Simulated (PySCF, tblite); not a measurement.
**C5H12B2O2: geometry, infrared bands and NMR shifts**

Aim: predict the infrared bands and NMR shifts of C5H12B2O2 (`BC(=C)CB(OC)OC`).

Programs: tblite 0.8.0 and PySCF 2.14.0, with density-fitted response routines of our own. Each step states its level of theory. These are calculated values for one molecule in the gas phase, unless marked as measured. Atoms count from 0, in the outputs and in this text.

### 1 The molecule as given

21 atoms, charge 0, multiplicity 1; geometry from: force field or distance geometry start.

Bonds of the start (Å): B0–C1 1.57, C1–C2 1.31, C1–C3 1.49, C3–B4 1.57, B4–O5 1.47, O5–C6 1.38, B4–O7 1.46, O7–C8 1.38, B0–H9 1.19, B0–H10 1.20, C2–H11 1.12, C2–H12 1.08, C3–H13 1.13, C3–H14 1.10, C6–H15 1.09, C6–H16 1.13, C6–H17 1.12, C8–H18 1.12, C8–H19 1.10, C8–H20 1.13.

### 2 Relaxing the molecule with GFN2-xTB

Job settings and geometry (Å):

```
{"job": {"kind": "relax", "xc": "GFN2-xTB", "basis": "xTB"}, "charge": 0, "multiplicity": 1}
B     -2.975400    -1.317700     0.221000
C     -1.817100    -0.258900     0.175500
C     -2.086500     1.024400     0.202300
C     -0.431200    -0.805600     0.127800
B      0.695500     0.290200     0.108800
O      2.015900    -0.145100     0.580500
C      2.279900    -1.469200     0.313000
O      0.644900     1.274700    -0.974000
C      1.343700     2.434600    -0.706400
H     -3.222800    -1.862700    -0.810700
H     -2.942300    -2.078700     1.147100
H     -3.146100     1.373500     0.237300
H     -1.358100     1.819300     0.186100
H     -0.361600    -1.459700     1.052700
H     -0.300700    -1.404200    -0.787800
H      1.679200    -1.851700    -0.513600
H      2.120900    -2.114200     1.229600
H      3.354200    -1.663400     0.041800
H      1.148800     2.705500     0.366000
H      2.413400     2.246400    -0.858700
H      0.936500     3.279500    -1.338800
```

Run with:

```console
OMP_NUM_THREADS=1 python probes_run.py task.json out
```

The driver reads the jobs from task.json and runs them one after another.

Output:

```text
step      E/eV     max force
  0    -744.88353    3.440
  1    -745.46177    2.097
  2    -745.75241    1.457
  3    -745.91767    1.175
  4    -746.04876    0.778
  5    -746.09787    0.675
  6    -746.17794    0.713
  7    -746.22889    0.561
  8    -746.28628    0.579
  9    -746.34414    0.619
 10    -746.40694    0.666
 11    -746.46168    0.496
 12    -746.50286    0.391
 13    -746.52839    0.322
 14    -746.54543    0.322
 15    -746.55913    0.291
 16    -746.57278    0.250
 17    -746.58823    0.294
 18    -746.60386    0.271
 19    -746.61692    0.223
 20    -746.62629    0.181
 21    -746.63239    0.174
 22    -746.63646    0.144
 23    -746.63960    0.151
 24    -746.64243    0.132
 25    -746.64558    0.144
 26    -746.64867    0.121
 27    -746.65182    0.135
 28    -746.65455    0.122
 29    -746.65665    0.107
 30    -746.65865    0.107
 31    -746.66108    0.164
 32    -746.66405    0.190
 33    -746.66704    0.160
 34    -746.66942    0.106
 35    -746.67113    0.087
 36    -746.67261    0.087
 37    -746.67400    0.087
 38    -746.67506    0.083
 39    -746.67581    0.078
 40    -746.67649    0.061
 41    -746.67724    0.064
 42    -746.67798    0.054
 43    -746.67854    0.051
 44    -746.67898    0.059
 45    -746.67944    0.059
 46    -746.67999    0.069
 47    -746.68051    0.057
 48    -746.68087    0.038
 49    -746.68111    0.035
 50    -746.68130    0.033
 51    -746.68151    0.033
 52    -746.68173    0.036
 53    -746.68195    0.036
 54    -746.68222    0.043
 55    -746.68260    0.061
 56    -746.68315    0.076
 57    -746.68382    0.075
 58    -746.68453    0.094
 59    -746.68529    0.099
 60    -746.68632    0.093
 61    -746.68786    0.133
 62    -746.68996    0.136
 63    -746.69243    0.131
 64    -746.69504    0.140
 65    -746.69725    0.116
 66    -746.69319    0.466
 67    -746.70060    0.101
 68    -746.70218    0.079
 69    -746.70540    0.359
 70    -746.70869    0.112
 71    -746.71081    0.110
 72    -746.71637    0.411
 73    -746.72427    0.134
 74    -746.73328    0.216
 75    -746.73828    0.533
 76    -746.75174    0.280
 77    -746.76308    0.243
 78    -746.76985    0.612
 79    -746.78453    0.281
 80    -746.79030    0.208
 81    -746.79226    0.215
 82    -746.79448    0.097
 83    -746.79564    0.094
 84    -746.79891    0.090
 85    -746.80036    0.088
 86    -746.80219    0.096
 87    -746.80414    0.125
 88    -746.80676    0.131
 89    -746.80899    0.094
 90    -746.81031    0.068
 91    -746.81092    0.059
 92    -746.81147    0.058
 93    -746.81221    0.066
 94    -746.81295    0.059
 95    -746.81355    0.061
 96    -746.81409    0.053
 97    -746.81477    0.068
 98    -746.81563    0.075
 99    -746.81642    0.061
100    -746.81697    0.055
101    -746.81737    0.049
102    -746.81780    0.045
103    -746.81828    0.047
104    -746.81857    0.037
105    -746.81880    0.037
106    -746.81904    0.039
107    -746.81934    0.041
108    -746.81963    0.037
109    -746.81985    0.033
110    -746.82003    0.028
111    -746.82024    0.041
112    -746.82049    0.033
113    -746.82072    0.034
114    -746.82087    0.031
115    -746.82097    0.030
116    -746.82109    0.033
117    -746.82125    0.033
118    -746.82141    0.030
119    -746.82153    0.025
120    -746.82163    0.024
121    -746.82174    0.028
122    -746.82188    0.034
123    -746.82209    0.036
124    -746.82234    0.035
125    -746.82261    0.047
126    -746.82293    0.056
127    -746.82345    0.057
128    -746.82431    0.065
129    -746.82539    0.073
130    -746.82627    0.063
131    -746.82695    0.065
132    -746.82749    0.075
133    -746.82842    0.093
134    -746.83021    0.099
135    -746.83336    0.147
136    -746.83520    0.154
137    -746.83854    0.133
138    -746.84092    0.224
139    -746.84475    0.134
140    -746.84958    0.160
141    -746.85504    0.232
142    -746.85833    0.202
143    -746.86005    0.214
144    -746.86333    0.154
145    -746.86565    0.121
146    -746.87000    0.099
147    -746.87350    0.131
148    -746.87580    0.157
149    -746.87849    0.125
150    -746.88026    0.172
151    -746.88266    0.112
152    -746.88465    0.085
153    -746.88685    0.111
154    -746.88813    0.112
155    -746.89093    0.121
156    -746.89320    0.133
157    -746.89629    0.156
158    -746.89975    0.152
159    -746.90203    0.197
160    -746.90600    0.192
161    -746.90909    0.112
162    -746.91294    0.171
163    -746.91527    0.180
164    -746.91793    0.158
165    -746.92045    0.139
166    -746.92258    0.137
167    -746.92438    0.080
168    -746.92596    0.103
169    -746.92763    0.097
170    -746.92855    0.107
171    -746.92917    0.077
172    -746.92954    0.040
173    -746.92988    0.038
174    -746.93031    0.059
175    -746.93063    0.043
176    -746.93095    0.036
177    -746.93120    0.031
178    -746.93137    0.029
179    -746.93159    0.043
180    -746.93176    0.047
181    -746.93197    0.050
182    -746.93221    0.047
183    -746.93257    0.043
184    -746.93308    0.056
185    -746.93367    0.056
186    -746.93416    0.046
187    -746.93450    0.077
188    -746.93484    0.047
189    -746.93523    0.038
190    -746.93577    0.040
191    -746.93599    0.039
192    -746.93632    0.038
193    -746.93653    0.039
194    -746.93669    0.030
195    -746.93681    0.027
196    -746.93690    0.030
197    -746.93698    0.022
198    -746.93706    0.032
199    -746.93714    0.025
200    -746.93720    0.025
201    -746.93728    0.020
202    -746.93736    0.019
203    -746.93742    0.013
204    -746.93748    0.014
205    -746.93753    0.013
206    -746.93757    0.013
207    -746.93761    0.013
208    -746.93764    0.011
209    -746.93768    0.015
210    -746.93772    0.016
211    -746.93777    0.014
212    -746.93783    0.019
213    -746.93788    0.024
214    -746.93795    0.024
215    -746.93804    0.019
216    -746.93815    0.021
217    -746.93829    0.024
218    -746.93845    0.027
219    -746.93862    0.026
220    -746.93880    0.030
221    -746.93900    0.031
222    -746.93920    0.035
223    -746.93944    0.041
224    -746.93972    0.041
225    -746.94001    0.045
226    -746.94017    0.058
227    -746.94039    0.038
228    -746.94056    0.024
229    -746.94068    0.018
230    -746.94080    0.020
231    -746.94088    0.018
232    -746.94094    0.012
233    -746.94097    0.012
234    -746.94100    0.014
235    -746.94103    0.013
236    -746.94105    0.011
237    -746.94108    0.009
```

Hardware: 1 thread of Arm Neoverse V2, shared host.

Step by step: (not every step is listed)

```csv
step,energy from step 0 (eV),largest force (eV/Å)
0,0.0000,3.4405
1,-0.5782,2.0969
2,-0.8689,1.4571
3,-1.0341,1.1749
4,-1.1652,0.7780
5,-1.2143,0.6750
6,-1.2944,0.7130
7,-1.3454,0.5614
8,-1.4028,0.5794
30,-1.7751,0.1073
52,-1.7982,0.0359
74,-1.8498,0.2159
96,-1.9306,0.0532
118,-1.9379,0.0304
140,-1.9660,0.1599
162,-2.0294,0.1712
184,-2.0496,0.0560
206,-2.0540,0.0132
228,-2.0570,0.0238
232,-2.0574,0.0121
233,-2.0574,0.0124
234,-2.0575,0.0137
235,-2.0575,0.0132
236,-2.0575,0.0114
237,-2.0576,0.0092
```

Close pairs (by a distance rule), those that changed most:

```csv
bond,before (Å),after (Å),change (Å)
B4–O7,1.464,1.350,-0.114
B4–O5,1.468,1.363,-0.105
C8–H20,1.131,1.090,-0.041
C3–H13,1.135,1.094,-0.041
C2–H11,1.116,1.077,-0.039
C6–H16,1.132,1.094,-0.038
C3–B4,1.572,1.608,+0.036
C6–H17,1.125,1.091,-0.034
```

The end geometry stands in the next job.

### 3 Vibrational analysis with GFN2-xTB

Job settings and geometry (Å):

```
{"job": {"kind": "ir", "xc": "GFN2-xTB", "basis": "xTB"}, "charge": 0, "multiplicity": 1}
B     -2.343017    -0.650800    -1.051011
C     -1.859908    -0.261834     0.365988
C     -2.625668     0.468289     1.186581
C     -0.479459    -0.675240     0.803426
B      0.667062     0.134410     0.019467
O      1.973435    -0.250866    -0.034256
C      2.471873    -1.418864     0.565574
O      0.316329     1.276702    -0.608916
C      1.250826     2.063911    -1.313594
H     -3.398200    -0.311399    -1.422848
H     -1.668238    -1.306384    -1.747295
H     -3.609479     0.795799     0.895065
H     -2.299303     0.770986     2.171771
H     -0.357987    -0.515571     1.879034
H     -0.354463    -1.745754     0.624501
H      2.019154    -2.310396     0.122198
H      2.276960    -1.425251     1.641640
H      3.548836    -1.439530     0.392938
H      1.996199     2.477138    -0.629791
H      1.767135     1.467994    -2.069139
H      0.698994     2.873604    -1.791805
```

Output:

```text
mode    cm-1     km/mol
  1      10.2      0.01
  2      15.3      0.33
  3      48.5      0.66
  4      88.0      0.29
  5      94.8      0.32
  6     153.1      4.15
  7     158.4      3.73
  8     168.6      2.25
  9     198.7      0.10
 10     212.2      0.54
 11     336.5      1.80
 12     366.9      3.51
 13     404.4      0.67
 14     438.1     16.18
 15     491.6     21.89
 16     517.5      9.12
 17     643.5      2.44
 18     737.7      3.95
 19     821.9     36.25
 20     829.9    139.13
 21     841.2     35.38
 22     877.9      9.03
 23     914.2     41.88
 24     982.3      6.38
 25    1030.9     59.74
 26    1054.1     33.35
 27    1114.8      4.37
 28    1127.9      0.66
 29    1130.2      1.94
 30    1145.0     12.20
 31    1153.7      4.39
 32    1184.7     48.32
 33    1201.4    247.09
 34    1239.9    307.24
 35    1273.8    349.40
 36    1286.7    121.72
 37    1402.6      9.65
 38    1412.7      5.26
 39    1413.2     13.10
 40    1463.8      3.53
 41    1467.2      2.48
 42    1476.6      8.38
 43    1477.6      3.71
 44    1481.2      4.55
 45    1636.5     37.89
 46    2633.9    115.64
 47    2664.4    149.26
 48    2937.5     32.83
 49    2943.7     43.54
 50    2950.0     32.34
 51    2952.2     36.88
 52    2967.4     36.34
 53    2967.8     44.27
 54    2990.3     25.16
 55    2992.0     24.26
 56    3060.0     41.88
 57    3112.3     40.08
```

The strongest bands and the atoms that carry them (share of the mass-weighted mode):

```csv
cm⁻¹,km/mol,atoms
830,139.1,"H10 32 %, H9 31 %, B0 27 %"
1031,59.7,"C8 26 %, O7 22 %, B4 19 %, C6 12 %"
1201,247.1,"O5 28 %, B4 21 %, H13 17 %, H14 10 %"
1240,307.2,"B4 33 %, C3 17 %, O7 13 %"
1274,349.4,"B4 35 %, O7 14 %, H13 14 %, H14 12 %"
1287,121.7,"C1 43 %, B0 13 %"
2634,115.6,"H10 63 %, H9 32 %"
2664,149.3,"H9 60 %, H10 29 %, B0 11 %"
```

### 4 NMR shieldings: PBE0/pcSseg-1

The job, as its differences from that of step 3:

```diff
@@ -1,2 +1,2 @@
-{"job": {"kind": "ir", "xc": "GFN2-xTB", "basis": "xTB"}, "charge": 0, "multiplicity": 1}
+{"job": {"kind": "nmr", "xc": "PBE0", "basis": "pcSseg-1"}, "charge": 0, "multiplicity": 1}
 B     -2.343017    -0.650800    -1.051011
```

Level: GIAO PBE0/pcSseg-1 NMR shielding, non-relativistic, gas phase.

Output:

```text
coarse grid: 17216 points
cycle   1  E = -397.2297876294  dE =  9.801e-01  |g| = 7.906e-01  |ddm| = 3.858e+00
cycle   2  E = -397.1203425634  dE =  1.094e-01  |g| = 1.118e+00  |ddm| = 1.439e+00
cycle   3  E = -397.3515147333  dE = -2.312e-01  |g| = 9.826e-02  |ddm| = 8.929e-01
cycle   4  E = -397.3531647430  dE = -1.650e-03  |g| = 4.180e-02  |ddm| = 8.792e-02
cycle   5  E = -397.3535354477  dE = -3.707e-04  |g| = 1.455e-02  |ddm| = 3.782e-02
cycle   6  E = -397.3535838557  dE = -4.841e-05  |g| = 5.056e-03  |ddm| = 1.536e-02
cycle   7  E = -397.3535899488  dE = -6.093e-06  |g| = 9.140e-04  |ddm| = 4.604e-03
final grid: 165336 points
cycle   8  E = -397.4248571222  dE = -4.769e-05  |g| = 1.329e-02  |ddm| = 3.108e-02
cycle   9  E = -397.4248303821  dE =  2.674e-05  |g| = 1.815e-02  |ddm| = 2.005e-02
cycle  10  E = -397.4248930658  dE = -6.268e-05  |g| = 1.648e-03  |ddm| = 1.153e-02
cycle  11  E = -397.4248936562  dE = -5.904e-07  |g| = 2.173e-04  |ddm| = 1.363e-03
cycle  12  E = -397.4248936631  dE = -6.876e-09  |g| = 1.470e-04  |ddm| = 3.101e-04
cycle  13  E = -397.4248936690  dE = -5.885e-09  |g| = 4.315e-05  |ddm| = 1.582e-04
cycle  14  E = -397.4248936694  dE = -4.467e-10  |g| = 6.915e-06  |ddm| = 3.379e-05
converged SCF energy = -397.4248936694

GIAO shielding tensors (ppm)
atom      isotropic    diamagn.    paramagn.     s11        s22        s33       span
  0 B       25.663     193.689    -168.026    -24.551    -17.668    119.207    143.757
  1 C       22.426     258.411    -235.985    -98.636    -18.582    184.497    283.133
  2 C       33.078     253.753    -220.676    -75.736     37.784    137.185    212.921
  3 C      155.962     256.568    -100.606    135.849    150.160    181.877     46.028
  4 B       70.906     199.357    -128.452     56.977     68.184     87.556     30.579
  5 O      225.327     397.623    -172.297     60.449    273.401    342.131    281.682
  6 C      131.959     243.972    -112.013    106.911    107.828    181.139     74.227
  7 O      221.107     399.451    -178.344     99.088    226.818    337.414    238.326
  8 C      133.178     242.661    -109.483    106.423    111.262    181.851     75.428
  9 H       24.853      30.812      -5.959     19.305     27.178     28.076      8.772
 10 H       24.893      31.602      -6.709     17.627     27.296     29.755     12.128
 11 H       25.377      30.101      -4.724     22.315     25.148     28.669      6.354
 12 H       25.192      32.368      -7.176     20.763     25.148     29.665      8.902
 13 H       29.964      35.065      -5.100     25.992     30.166     33.734      7.741
 14 H       29.360      34.957      -5.597     25.763     29.137     33.179      7.416
 15 H       27.758      30.186      -2.429     24.108     25.940     33.225      9.117
 16 H       27.937      29.851      -1.914     24.084     26.275     33.452      9.369
 17 H       27.661      27.711      -0.050     23.578     25.854     33.552      9.975
 18 H       28.013      29.055      -1.042     24.160     25.780     34.099      9.939
 19 H       27.892      29.527      -1.635     23.988     26.027     33.662      9.674
 20 H       28.091      28.610      -0.519     23.712     26.462     34.099     10.387
```

It took 36 s on 1 thread of Arm Neoverse V2, shared host; peak memory 0.96 GiB.

The references, computed at this level on geometries of the same kind, shield at (ppm): 1H TMS 31.72, 13C TMS 186.9, 17O H2O 336.1, 11B BF3·OEt2 100.1. Their shielding less the atom's gives the shift. The references are single molecules in the gas phase, so shifts against H2O, NH3, PH3, H3PO4 or CFCl3 are not on the usual liquid scales and can be off by tens of ppm. Atoms listed in one row are averaged.

```csv
atoms,environment,σ (ppm),δ (ppm),δ scaled to CDCl3
C1,fully substituted alkene carbon,22.4,164.5,158.6
C2,terminal =CH2 carbon,33.1,153.8,148.2
"C6, C8",methyl carbon bonded to O,132.6,54.4,51.1
C3,allylic sp3 CH2 bonded to B,156.0,31.0,28.3
"H9, H10",hydrogen on a boron bonded to C,24.87,6.84,–
H12,hydrogen on a terminal =CH2 carbon,25.19,6.52,6.26
H11,hydrogen on a terminal =CH2 carbon,25.38,6.34,6.08
"H15, H16, H17, H18, H19, H20",hydrogen on a methyl carbon bonded to O,27.89,3.82,3.71
"H13, H14",hydrogen on an allylic sp3 CH2 bonded to B,29.66,2.05,2.04
B0,"boron bonded to C, 2 H",25.7,74.4,–
B4,"boron bonded to C, 2 O",70.9,29.2,–
"O5, O7","oxygen bonded to C, B",223.2,112.9,–
```

The scaled column applies a straight-line fit of computed shieldings to shifts measured in CDCl3 (root-mean-square error 0.16 ppm for H, 1.9 ppm for C).

The run also stored atomic charges by several schemes (e):

```csv
atoms,Mulliken,IAO,Hirshfeld,ESP fit
B0,0.23,0.01,0.13,0.25
C1,-0.48,-0.09,-0.06,0.15
C2,-0.05,-0.24,-0.06,-0.54
C3,-0.38,-0.43,-0.15,-0.58
B4,0.65,0.49,0.25,0.80
"O5, O7",-0.51,-0.40,-0.18,-0.40
"C6, C8",-0.01,-0.20,-0.03,-0.17
```

Mayer bond orders: B0–C1 1.02, C1–C2 1.89, C1–C3 1.03, C3–B4 0.93, B4–O5 1.15, O5–C6 0.89, B4–O7 1.19, O7–C8 0.89.

### 5 Results

| quantity | value |
| --- | --- |
| strongest single infrared mode (GFN2-xTB) | 1274 cm⁻¹, 349 km/mol |
| zero-point energy (GFN2-xTB) | 103.9 kcal/mol |
| 13C shifts against TMS (PBE0/pcSseg-1, means over atoms taken as alike) | 164.5, 153.8, 54.4, 31.0 ppm |
| 1H shifts against TMS (PBE0/pcSseg-1, means over atoms taken as alike) | 6.84, 6.52, 6.34, 3.82, 2.05 ppm |
| 11B shifts against BF3·OEt2 (PBE0/pcSseg-1) | 74.4, 29.2 ppm |
| 17O shifts against H2O (PBE0/pcSseg-1, means over atoms taken as alike) | 112.9 ppm |

What this shows: Over 237 steps the energy fell by 2.058 eV; of the close pairs, B4–O7 changed most, 1.464 to 1.350 Å. No mode is imaginary among the 57: a minimum at this level. The strongest single mode, at 1274 cm⁻¹, has its largest shares on B4, O7, H13 and H14 (the list is cut at 4 atoms). GFN2-xTB is a fitted tight-binding method: band positions and strengths are rough. Its intensities can rank the bands wrongly. The most deshielded carbon is C1 (fully substituted alkene carbon), at 164.5 ppm: as expected for a trigonal carbon in a double bond. At PBE0/pcSseg-1: The largest span, 283 ppm, is at C1, where the paramagnetic term is -236 ppm.
